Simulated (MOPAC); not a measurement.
# PM3 run of B2F4 (diboron tetrafluoride)

Aim: the vertical ionisation energy of B2F4 (diboron tetrafluoride) at PM3, from 2 runs. 

The calculation is run with MOPAC 23.2.5.

1 further run of the same task is left out (set aside as unsound or not needed).

### Step 1. The molecule

The species is B2F4 (6 atoms), meant as a singlet with charge 0. SMILES: `FB(F)B(F)F`. The shape was relaxed beforehand at PM3.

Bond lengths: F1–B2 1.322 Å, B2–F3 1.322 Å, B2–B4 1.654 Å, B4–F5 1.322 Å, B4–F6 1.322 Å. Angles: F1–B2–F3 109.9°, F1–B2–B4 125.1°, F3–B2–B4 125.1°, B2–B4–F5 125.1°, B2–B4–F6 125.1°, F5–B4–F6 109.9°.

### Step 2. Vibrational wavenumbers at PM3

Input file b2f4.mop:

```
FORCE THERMO(200,600,200) PM3 AUX(PRECISION=6) THREADS=1
job B2F4

F      0.773038 +1    -0.729609 +1     1.597694 +1
B      0.277894 +1    -0.682119 +1     0.372900 +1
F      0.287213 +1    -1.890648 +1    -0.162742 +1
B     -0.271315 +1     0.685236 +1    -0.377405 +1
F     -0.769896 +1     0.732001 +1    -1.600833 +1
F     -0.277223 +1     1.894434 +1     0.156772 +1
```

Command:

```sh
mopac b2f4.mop
```

b2f4.out:

```text
MOPAC v23.2.5
PM3 CALCULATION RESULTS
[...]
           Empirical Formula: F4 B2  =     6 atoms
      MOLECULAR POINT GROUP   :   D2h
[...]
 DIPOLE           X         Y         Z       TOTAL
 POINT-CHG.    -0.000    -0.000     0.000     0.000
 HYBRID        -0.000     0.000     0.000     0.000
 SUM           -0.000    -0.000     0.000     0.000
          GRADIENT NORM =   0.01190
[...]
         ENERGY IS NOT MEANINGFULL. ZERO POINT ENERGY PRINTED
[...]
 FREQUENCY           -44.28         B 4 -- F 6         +25.0% (-99.9%)      0.0%
[...]
 FREQUENCY           103.40         B 2 -- B 4         +37.8% (366.4%)      0.0%
[...]
 FREQUENCY          1399.66         B 2 -- F 3         +20.5% ( 60.8%)     67.5%
[...]
 FREQUENCY          1526.19         B 2 -- B 4         +29.2% ( 74.8%)    100.0%
[...]
 FREQUENCY          1598.01         B 2 -- B 4         +24.3% ( 69.8%)      0.0%
[...]
 FREQUENCY          1599.49         B 2 -- B 4         +26.4% ( 74.4%)      0.0%
[...]
   TEMP. (K)   PARTITION FUNCTION   H.O.F.    ENTHALPY  HEAT CAPACITY ENTROPY
                                   KCAL/MOL   CAL/MOLE    CAL/K/MOL  CAL/K/MOL
 298.00  VIB.     0.2916D+02                  1963.0560    11.8275    13.2899
         ROT.     0.4437D+05                   888.2803     2.9808    24.2445
         INT.     0.1294D+07                  2851.3363    14.8083    37.5343
         TRA.     0.9324D+27                  1480.4672     4.9680    39.6438
         TOT.                     -350.594    4331.8035    19.7763    77.1781
 200.00  VIB.     0.9465D+01                   939.0287     8.8964     9.1617
         ROT.     0.2440D+05                   596.1613     2.9808    23.0558
[...]
           FORCE CONSTANT IN CARTESIAN COORDINATES (Millidynes/A)
    ATOM   CHEMICAL       X               Y               Z
   NUMBER   SYMBOL  FORCE CONSTANT  FORCE CONSTANT  FORCE CONSTANT
      1       F        9.711151        0.805787        0.156590
      2       B       11.008603       10.194432        1.709778
      3       F        1.999340        8.517597        0.156590
      4       B       11.008603       10.194432        1.709778
      5       F        9.711151        0.805787        0.156590
      6       F        1.999340        8.517597        0.156590
[...]
 * JOB ENDED NORMALLY *
[...]
```

Wall time 0.08 s (1 thread of Intel Xeon Platinum 8259CL at 2.50GHz (Skylake/Cascade Lake), shared host).

### Step 3. The doublet cation: a single-point energy at PM3

Input file mol.mop:

```
PM3 DOUBLET 1SCF DISP CHARGE=1 AUX(PRECISION=6) THREADS=1


F      0.773038 +1    -0.729609 +1     1.597694 +1
B      0.277894 +1    -0.682119 +1     0.372900 +1
F      0.287213 +1    -1.890648 +1    -0.162742 +1
B     -0.271315 +1     0.685236 +1    -0.377405 +1
F     -0.769896 +1     0.732001 +1    -1.600833 +1
F     -0.277223 +1     1.894434 +1     0.156772 +1
```

Command:

```sh
mopac mol.mop
```

mol.out:

```text
MOPAC v23.2.5
PM3 CALCULATION RESULTS
[...]
           Empirical Formula: F4 B2  =     6 atoms
      MOLECULAR POINT GROUP   :   D2h
[...]
     SCF FIELD WAS ACHIEVED
[...]
                              SUM =        -28.48295 KCAL/MOL = FINAL HEAT OF FORMATION
          TOTAL ENERGY            =      -1946.39487 EV
          ELECTRONIC ENERGY       =      -4494.47338 EV
          CORE-CORE REPULSION     =       2548.07851 EV
          COSMO AREA              =        106.74 SQUARE ANGSTROMS
          COSMO VOLUME            =         89.98 CUBIC ANGSTROMS
          IONIZATION POTENTIAL    =         21.513246 EV
          ALPHA SOMO LUMO (EV)    =        -21.513 -8.880
          BETA  SOMO LUMO (EV)    =        -23.663-13.651
          NO. OF ALPHA ELECTRONS  =         17
          NO. OF BETA  ELECTRONS  =         16
          MOLECULAR WEIGHT        =         97.6136         POINT GROUP:  D2h
[...]
                             CARTESIAN COORDINATES
   1    F        0.773038000    -0.729609000     1.597694000
   2    B        0.277894000    -0.682119000     0.372900000
   3    F        0.287213000    -1.890648000    -0.162742000
   4    B       -0.271315000     0.685236000    -0.377405000
   5    F       -0.769896000     0.732001000    -1.600833000
   6    F       -0.277223000     1.894434000     0.156772000
           Empirical Formula: F4 B2  =     6 atoms
      MOLECULAR POINT GROUP   :   D2h
[...]
              NET ATOMIC CHARGES AND DIPOLE CONTRIBUTIONS
  ATOM NO.   TYPE          CHARGE      No. of ELECS.   s-Pop       p-Pop
    1          F           0.182542        6.8175     1.57687     5.24059
    2          B           0.134922        2.8651     1.03041     1.83467
    3          F           0.182538        6.8175     1.57687     5.24059
    4          B           0.134921        2.8651     1.03041     1.83467
    5          F           0.182536        6.8175     1.57687     5.24059
    6          F           0.182541        6.8175     1.57687     5.24059
 DIPOLE           X         Y         Z       TOTAL
 POINT-CHG.     0.000     0.000     0.000     0.000
 HYBRID         0.000     0.000     0.000     0.000
 SUM            0.000     0.000     0.000     0.000
[...]
                    (S**2)  =    0.764049
[...]
 * JOB ENDED NORMALLY *
[...]
```

Run time: 0.04 s. Hardware: 1 thread of Intel Xeon Platinum 8259CL at 2.50GHz (Skylake/Cascade Lake), shared host.

### Step 4. Summary of results

Level: PM3.

```
                                          quantity                 value
                     run 2, PM3: heat of formation       -350.6 kcal/mol
            run 2, PM3: lowest harmonic wavenumber  44i cm⁻¹ (imaginary)
           run 2, PM3: highest harmonic wavenumber             1599 cm⁻¹
                      doublet cation: total energy          -71.52869 Eh
        doublet cation: HOMO energy (over α and β)             -21.51 eV
                 doublet cation: heat of formation        -28.5 kcal/mol
                              doublet cation: ⟨S²⟩                 0.764
vertical ionisation energy (to the doublet cation)             13.968 eV
```

**Reading.** Removing an electron at fixed nuclei costs 13.97 eV (1348 kJ/mol). 1 mode is imaginary (lowest 44i cm⁻¹): a first-order saddle point.
